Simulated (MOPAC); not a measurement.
# PM6 run of C2H7NSi (SMILES C=N[SiH2]C)

We compute a structure relaxation of C2H7NSi. 

The calculation is run with MOPAC 23.2.5.

11 further runs of the same task are left out: 11 set aside as unsound or not needed.

**1. Starting point**

The species is C2H7NSi (11 atoms), meant as a singlet with charge 0. As SMILES, `C=N[SiH2]C`. All atoms were displaced at random from a relaxed shape. The run starts from this shape.

Bond lengths: C1–N2 1.247 Å, N2–Si3 1.724 Å, Si3–C4 1.857 Å, C1–H5 1.110 Å, C1–H6 1.107 Å, Si3–H7 1.480 Å, Si3–H8 1.528 Å, C4–H9 1.114 Å, C4–H10 1.106 Å, C4–H11 1.089 Å. Some angles: C1–N2–Si3 124.5°, N2–Si3–C4 109.8°, N2–C1–H5 120.6°, N2–C1–H6 124.0°, N2–Si3–H7 112.0°, N2–Si3–H8 107.3°, C4–Si3–H7 109.9°, C4–Si3–H8 109.3°, Si3–C4–H9 110.0°, Si3–C4–H10 111.9°.

**2. A structure relaxation at PM6**

File c2h7nsi.mop:

```
GRADIENTS EF CYCLES=300 DISP MULLIK SINGLET GNORM=0.02 PM6 THREADS=1 AUX(PRECISION=6)
PM6 optimise
C=N[SiH2]C
C     -0.768833     2.024278     0.388656
N     -0.753594     0.999473    -0.321404
Si    -0.371141    -0.580324     0.254036
C      1.065398    -1.267050    -0.702052
H     -1.007096     3.014176    -0.052421
H     -0.545669     2.029939     1.472648
H     -0.061252    -0.582403     1.700729
H     -1.599487    -1.458999     0.020891
H      0.837576    -1.256271    -1.792598
H      1.293641    -2.309218    -0.411346
H      1.950664    -0.649578    -0.558338
```

Launch:

```sh
$ mopac c2h7nsi.mop
```

c2h7nsi.out:

```text
MOPAC v23.2.5
PM6 CALCULATION RESULTS

 *  PM6        - The PM6 Hamiltonian to be used
 *  SINGLET    - SPIN STATE DEFINED AS A SINGLET
 *  EF         - USE EF ROUTINE FOR MINIMUM SEARCH
 *  THREADS=1  - MULTI-THREADING NOT USED
 *  CYCLES=    - DO A MAXIMUM OF 300 STEPS
 *  GNORM      - EXIT WHEN GRADIENT NORM DROPS BELOW 0.020
 *  AUX        - OUTPUT AUXILIARY INFORMATION
 *  GRADIENTS  - ALL GRADIENTS TO BE PRINTED
 *  DISP       - PRINT DISPERSION AND HYDROGEN BOND ENERGIES
 *  MULLIK     - THE MULLIKEN ANALYSIS TO BE PERFORMED
GRADIENTS EF CYCLES=300 DISP MULLIK SINGLET GNORM=0.02 PM6 THREADS=1 AUX(PRECISION=6)
 PM6 optimise
 C=N[SiH2]C
   ATOM   CHEMICAL          X               Y               Z
  NUMBER   SYMBOL      (ANGSTROMS)     (ANGSTROMS)     (ANGSTROMS)

     1       C         -0.76883300  *   2.02427800  *   0.38865600  *
     2       N         -0.75359400  *   0.99947300  *  -0.32140400  *
     3      Si         -0.37114100  *  -0.58032400  *   0.25403600  *
     4       C          1.06539800  *  -1.26705000  *  -0.70205200  *
     5       H         -1.00709600  *   3.01417600  *  -0.05242100  *
     6       H         -0.54566900  *   2.02993900  *   1.47264800  *
     7       H         -0.06125200  *  -0.58240300  *   1.70072900  *
     8       H         -1.59948700  *  -1.45899900  *   0.02089100  *
     9       H          0.83757600  *  -1.25627100  *  -1.79259800  *
    10       H          1.29364100  *  -2.30921800  *  -0.41134600  *
    11       H          1.95066400  *  -0.64957800  *  -0.55833800  *

          CARTESIAN COORDINATES

    NO.       ATOM           X           Y           Z

     1         C         -0.7688      2.0243      0.3887
     2         N         -0.7536      0.9995     -0.3214
     3        Si         -0.3711     -0.5803      0.2540
     4         C          1.0654     -1.2671     -0.7021
     5         H         -1.0071      3.0142     -0.0524
     6         H         -0.5457      2.0299      1.4726
     7         H         -0.0613     -0.5824      1.7007
     8         H         -1.5995     -1.4590      0.0209
     9         H          0.8376     -1.2563     -1.7926
    10         H          1.2936     -2.3092     -0.4113
    11         H          1.9507     -0.6496     -0.5583

           Empirical Formula: C2 H7 N Si  =    11 atoms

      MOLECULAR POINT GROUP   :   C1

 SINGLET STATE CALCULATION

      RHF CALCULATION, NO. OF DOUBLY OCCUPIED LEVELS = 12

          Geometry optimization using EF

          DIAGONAL MATRIX USED AS START HESSIAN

 CYCLE:     1 TIME:   0.008 TIME LEFT:  2.00D  GRAD.:   107.218 HEAT:  9.883084
 CYCLE:     2 TIME:   0.008 TIME LEFT:  2.00D  GRAD.:    72.105 HEAT:  7.902725
 CYCLE:     3 TIME:   0.004 TIME LEFT:  2.00D  GRAD.:    34.588 HEAT:  6.774023
 CYCLE:     4 TIME:   0.004 TIME LEFT:  2.00D  GRAD.:    19.728 HEAT:  6.147557
 CYCLE:     5 TIME:   0.000 TIME LEFT:  2.00D  GRAD.:    34.966 HEAT:  6.050208
 CYCLE:     6 TIME:   0.004 TIME LEFT:  2.00D  GRAD.:    21.873 HEAT:  5.457702
 CYCLE:     7 TIME:   0.004 TIME LEFT:  2.00D  GRAD.:    28.749 HEAT:  5.086892
 CYCLE:     8 TIME:   0.004 TIME LEFT:  2.00D  GRAD.:    31.120 HEAT:  4.618443
 CYCLE:     9 TIME:   0.000 TIME LEFT:  2.00D  GRAD.:    27.505 HEAT:  4.107821
 CYCLE:    10 TIME:   0.004 TIME LEFT:  2.00D  GRAD.:    44.878 HEAT:  3.837066
[... 110 lines of further cycles ...]
 CYCLE:   121 TIME:   0.000 TIME LEFT:  2.00D  GRAD.:     0.387 HEAT:-0.8973165
 CYCLE:   122 TIME:   0.004 TIME LEFT:  2.00D  GRAD.:     0.146 HEAT:-0.8973162
 CYCLE:   123 TIME:   0.004 TIME LEFT:  2.00D  GRAD.:     0.069 HEAT:-0.8974085
 CYCLE:   124 TIME:   0.004 TIME LEFT:  2.00D  GRAD.:     2.507 HEAT:-0.8936775
 CYCLE:   125 TIME:   0.004 TIME LEFT:  2.00D  GRAD.:     1.047 HEAT:-0.8895163
 CYCLE:   126 TIME:   0.008 TIME LEFT:  2.00D  GRAD.:     2.690 HEAT:-0.8940448
 CYCLE:   127 TIME:   0.004 TIME LEFT:  2.00D  GRAD.:     3.590 HEAT:-0.8840575
 CYCLE:   128 TIME:   0.004 TIME LEFT:  2.00D  GRAD.:     0.115 HEAT:-0.8972624
 CYCLE:   129 TIME:   0.004 TIME LEFT:  2.00D  GRAD.:     0.209 HEAT:-0.8973792
 CYCLE:   130 TIME:   0.004 TIME LEFT:  2.00D  GRAD.:     0.091 HEAT:-0.8973568

 HEAT OF FORMATION IS ESSENTIALLY STATIONARY

 -------------------------------------------------------------------------------
 GRADIENTS EF CYCLES=300 DISP MULLIK SINGLET GNORM=0.02 PM6 THREADS=1 AUX(PRECISION=6)
 PM6 optimise
 C=N[SiH2]C

     GEOMETRY OPTIMISED USING EIGENVECTOR FOLLOWING (EF).
     SCF FIELD WAS ACHIEVED

                              PM6 CALCULATION

          FINAL HEAT OF FORMATION =         -0.89736 KCAL/MOL =      -3.75456 KJ/MOL

          TOTAL ENERGY            =     -13670.00103 KCAL/MOL = ELECTRONIC ENERGY + CORE-CORE REPULSION
          ENERGY OF ATOMS         =      13669.10367 KCAL/MOL
                              SUM =         -0.89736 KCAL/MOL
          DISPERSION ENERGY       =          0.00000 KCAL/MOL
                              SUM =         -0.89736 KCAL/MOL = FINAL HEAT OF FORMATION

          TOTAL ENERGY            =       -592.78735 EV
          ELECTRONIC ENERGY       =      -1938.43889 EV
          CORE-CORE REPULSION     =       1345.65154 EV
          COSMO AREA              =        125.28 SQUARE ANGSTROMS
          COSMO VOLUME            =        111.83 CUBIC ANGSTROMS

          GRADIENT NORM           =          0.09119          =       0.02750 PER ATOM
          IONIZATION POTENTIAL    =          9.195868 EV
          HOMO LUMO ENERGIES (EV) =         -9.196 -0.154
          NO. OF FILLED LEVELS    =         12
          MOLECULAR WEIGHT        =         73.1695         POINT GROUP:  Cs

          MOLECULAR DIMENSIONS (Angstroms)

            Atom       Atom       Distance
            H    10    H     6     6.00217
            H    11    H     8     3.43261
            H     9    H     7     3.31678

          SCF CALCULATIONS        =        158

          WALL-CLOCK TIME         =      0.527 SECONDS
          COMPUTATION TIME        =      0.513 SECONDS

       FINAL  POINT  AND  DERIVATIVES

   PARAMETER     ATOM    TYPE            VALUE        GRADIENT
      1          1  C    CARTESIAN X    -0.802963     -0.040143  KCAL/ANGSTROM
      2          1  C    CARTESIAN Y     2.204840     -0.036788  KCAL/ANGSTROM
      3          1  C    CARTESIAN Z     0.240810      0.001596  KCAL/ANGSTROM
      4          2  N    CARTESIAN X    -0.695969      0.039908  KCAL/ANGSTROM
      5          2  N    CARTESIAN Y     0.946859     -0.000164  KCAL/ANGSTROM
      6          2  N    CARTESIAN Z     0.352600      0.007689  KCAL/ANGSTROM
      7          3 Si    CARTESIAN X    -0.327603     -0.008899  KCAL/ANGSTROM
      8          3 Si    CARTESIAN Y    -0.707722      0.018066  KCAL/ANGSTROM
      9          3 Si    CARTESIAN Z     0.292259      0.010115  KCAL/ANGSTROM
     10          4  C    CARTESIAN X     1.023093     -0.018706  KCAL/ANGSTROM
     11          4  C    CARTESIAN Y    -1.252985     -0.002805  KCAL/ANGSTROM
     12          4  C    CARTESIAN Z    -0.847159     -0.002467  KCAL/ANGSTROM
     13          5  H    CARTESIAN X    -0.181199      0.029999  KCAL/ANGSTROM
     14          5  H    CARTESIAN Y     2.819952      0.018657  KCAL/ANGSTROM
     15          5  H    CARTESIAN Z    -0.426528     -0.008560  KCAL/ANGSTROM
     16          6  H    CARTESIAN X    -1.540296     -0.015257  KCAL/ANGSTROM
     17          6  H    CARTESIAN Y     2.787556      0.003319  KCAL/ANGSTROM
     18          6  H    CARTESIAN Z     0.813844     -0.008881  KCAL/ANGSTROM
     19          7  H    CARTESIAN X     0.039294      0.001328  KCAL/ANGSTROM
     20          7  H    CARTESIAN Y    -1.075137     -0.002385  KCAL/ANGSTROM
     21          7  H    CARTESIAN Z     1.663552      0.000858  KCAL/ANGSTROM
     22          8  H    CARTESIAN X    -1.573333      0.001462  KCAL/ANGSTROM
     23          8  H    CARTESIAN Y    -1.369835     -0.008842  KCAL/ANGSTROM
     24          8  H    CARTESIAN Z    -0.107387     -0.010588  KCAL/ANGSTROM
     25          9  H    CARTESIAN X     0.813465     -0.003416  KCAL/ANGSTROM
     26          9  H    CARTESIAN Y    -1.023959      0.016407  KCAL/ANGSTROM
     27          9  H    CARTESIAN Z    -1.901546      0.002832  KCAL/ANGSTROM
     28         10  H    CARTESIAN X     1.133174      0.000474  KCAL/ANGSTROM
     29         10  H    CARTESIAN Y    -2.350230     -0.017327  KCAL/ANGSTROM
     30         10  H    CARTESIAN Z    -0.761499     -0.001189  KCAL/ANGSTROM
     31         11  H    CARTESIAN X     1.996488      0.013250  KCAL/ANGSTROM
     32         11  H    CARTESIAN Y    -0.803930      0.011863  KCAL/ANGSTROM
     33         11  H    CARTESIAN Z    -0.603933      0.008595  KCAL/ANGSTROM

   ATOM   CHEMICAL          X               Y               Z
  NUMBER   SYMBOL      (ANGSTROMS)     (ANGSTROMS)     (ANGSTROMS)

     1       C         -0.80296303  *   2.20483986  *   0.24080995  *
     2       N         -0.69596943  *   0.94685949  *   0.35260028  *
     3      Si         -0.32760279  *  -0.70772186  *   0.29225893  *
     4       C          1.02309275  *  -1.25298538  *  -0.84715913  *
     5       H         -0.18119860  *   2.81995250  *  -0.42652826  *
     6       H         -1.54029561  *   2.78755649  *   0.81384408  *
     7       H          0.03929379  *  -1.07513687  *   1.66355166  *
     8       H         -1.57333271  *  -1.36983503  *  -0.10738747  *
     9       H          0.81346511  *  -1.02395909  *  -1.90154563  *
    10       H          1.13317407  *  -2.35022962  *  -0.76149943  *
    11       H          1.99648755  *  -0.80392956  *  -0.60393323  *

                             CARTESIAN COORDINATES

   1    C       -0.802963030     2.204839863     0.240809953
   2    N       -0.695969433     0.946859488     0.352600279
   3   Si       -0.327602792    -0.707721855     0.292258926
   4    C        1.023092750    -1.252985384    -0.847159133
   5    H       -0.181198599     2.819952498    -0.426528261
   6    H       -1.540295606     2.787556489     0.813844083
   7    H        0.039293791    -1.075136868     1.663551658
   8    H       -1.573332710    -1.369835031    -0.107387471
   9    H        0.813465106    -1.023959088    -1.901545628
  10    H        1.133174071    -2.350229624    -0.761499431
  11    H        1.996487548    -0.803929561    -0.603933228

           Empirical Formula: C2 H7 N Si  =    11 atoms

      MOLECULAR POINT GROUP   :   Cs

                  EIGENVALUES
 -30.91151 -24.62478 -22.28473 -17.57462 -16.06759 -14.01600 -13.73265 -13.12863
 -12.86611 -10.65926 -10.45764  -9.19587  -0.15357   0.77415   1.34355   1.91633
   2.41579   2.70428   3.12752   4.31306   4.90512   5.12200   5.27025   5.29453
   6.12445   6.19672   6.64893   7.31577

              NET ATOMIC CHARGES AND DIPOLE CONTRIBUTIONS

  ATOM NO.   TYPE          CHARGE      No. of ELECS.   s-Pop       p-Pop       d-Pop
    1          C           0.027527        3.9725     1.12432     2.84815
    2          N          -0.437028        5.4370     1.54312     3.89391
    3         Si           0.312025        3.6880     1.12772     1.65519     0.90506
    4          C          -0.742143        4.7421     1.08215     3.65999
    5          H           0.118804        0.8812     0.88120
    6          H           0.128596        0.8714     0.87140
    7          H           0.017197        0.9828     0.98280
    8          H           0.017201        0.9828     0.98280
    9          H           0.183684        0.8163     0.81632
   10          H           0.190461        0.8095     0.80954
   11          H           0.183676        0.8163     0.81632
 DIPOLE           X         Y         Z       TOTAL
 POINT-CHG.    -0.449     1.076     0.230     1.188
 HYBRID         0.943     0.763    -0.985     1.563
 SUM            0.494     1.839    -0.755     2.048

          ATOMIC ORBITAL ELECTRON POPULATIONS

     Atom    s        px        py        pz      x^2-y^2     xz        z^2       yz        xy
    1  C   1.12432   0.97484   0.92469   0.94862
    2  N   1.54312   1.41208   1.11667   1.36516
    3 Si   1.12772   0.62918   0.37338   0.65263   0.16491   0.14983   0.20467   0.15820   0.22745
    4  C   1.08215   1.24865   1.18484   1.22650
    5  H   0.88120
    6  H   0.87140
    7  H   0.98280
    8  H   0.98280
    9  H   0.81632
   10  H   0.80954
   11  H   0.81632

           MULLIKEN POPULATION ANALYSIS

        MULLIKEN POPULATIONS AND CHARGES

      NO.  ATOM   POPULATION      CHARGE
        1    C     4.014982     -0.014982
        2    N     5.656128     -0.656128
        3   Si     3.381018      0.618982
        4    C     4.973807     -0.973807
        5    H     0.838051      0.161949
        6    H     0.826342      0.173658
        7    H     0.979862      0.020138
        8    H     0.979853      0.020147
        9    H     0.784595      0.215405
       10    H     0.780739      0.219261
       11    H     0.784623      0.215377

          Chemical-Potential Equalization

          Energy                    =                  NaN   kcal/mol
          Pot(1)                    =                  NaN   eV
          Dipole correction(1)      =                  NaN   au

 *                    *
 * JOB ENDED NORMALLY *
 *                    *

 TOTAL JOB TIME:             0.53 SECONDS

 == MOPAC DONE ==
```

Wall time 0.57 s (1 thread of Intel Xeon Platinum 8259CL at 2.50GHz (Skylake/Cascade Lake), shared host).

The path in brief:

```csv
step,energy from the first frame kept (eV),largest force (eV/Å)
0,0.0000,2.9603
6,-0.2080,0.7070
12,-0.3276,0.2689
18,-0.3965,0.2339
24,-0.4158,0.0609
30,-0.4180,0.1535
36,-0.4220,0.0377
42,-0.4270,0.0839
48,-0.4303,0.0841
54,-0.4456,0.1787
60,-0.4531,0.4834
66,-0.4567,0.1414
72,-0.4589,0.0801
78,-0.4627,0.0848
84,-0.4647,0.0579
90,-0.4659,0.0505
96,-0.4665,0.1090
102,-0.4674,0.0115
108,-0.4675,0.0056
114,-0.4675,0.0022
120,-0.4675,0.0099
126,-0.4669,0.0890
129,-0.4675,0.0024
```

After the run. Bond lengths: C1–N2 1.267 Å, N2–Si3 1.696 Å, Si3–C4 1.849 Å, C1–H5 1.100 Å, C1–H6 1.101 Å, Si3–H7 1.466 Å, Si3–H8 1.466 Å, C4–H9 1.099 Å, C4–H10 1.106 Å, C4–H11 1.099 Å. Some angles: C1–N2–Si3 169.5°, N2–Si3–C4 117.9°, N2–C1–H5 124.1°, N2–C1–H6 122.4°, N2–Si3–H7 105.4°, N2–Si3–H8 105.4°, C4–Si3–H7 108.6°, C4–Si3–H8 108.6°, Si3–C4–H9 113.0°, Si3–C4–H10 108.5°.

**3. Outcome**

Level: PM6.

```
               quantity          value
total energy at the end   -21.78453 Eh
          dipole moment         2.05 D
            HOMO energy       -9.20 eV
            LUMO energy       -0.15 eV
          HOMO–LUMO gap        9.04 eV
      heat of formation  -0.9 kcal/mol
```

At the final geometry: Bond lengths: C1–N2 1.267 Å, N2–Si3 1.696 Å, Si3–C4 1.849 Å, C1–H5 1.100 Å, C1–H6 1.101 Å, Si3–H7 1.466 Å, Si3–H8 1.466 Å, C4–H9 1.099 Å, C4–H10 1.106 Å, C4–H11 1.099 Å. Some angles: C1–N2–Si3 169.5°, N2–Si3–C4 117.9°, N2–C1–H5 124.1°, N2–C1–H6 122.4°, N2–Si3–H7 105.4°, N2–Si3–H8 105.4°, C4–Si3–H7 108.6°, C4–Si3–H8 108.6°, Si3–C4–H9 113.0°, Si3–C4–H10 108.5°. The optimisation took 129 steps and changed the energy by -0.467 eV.
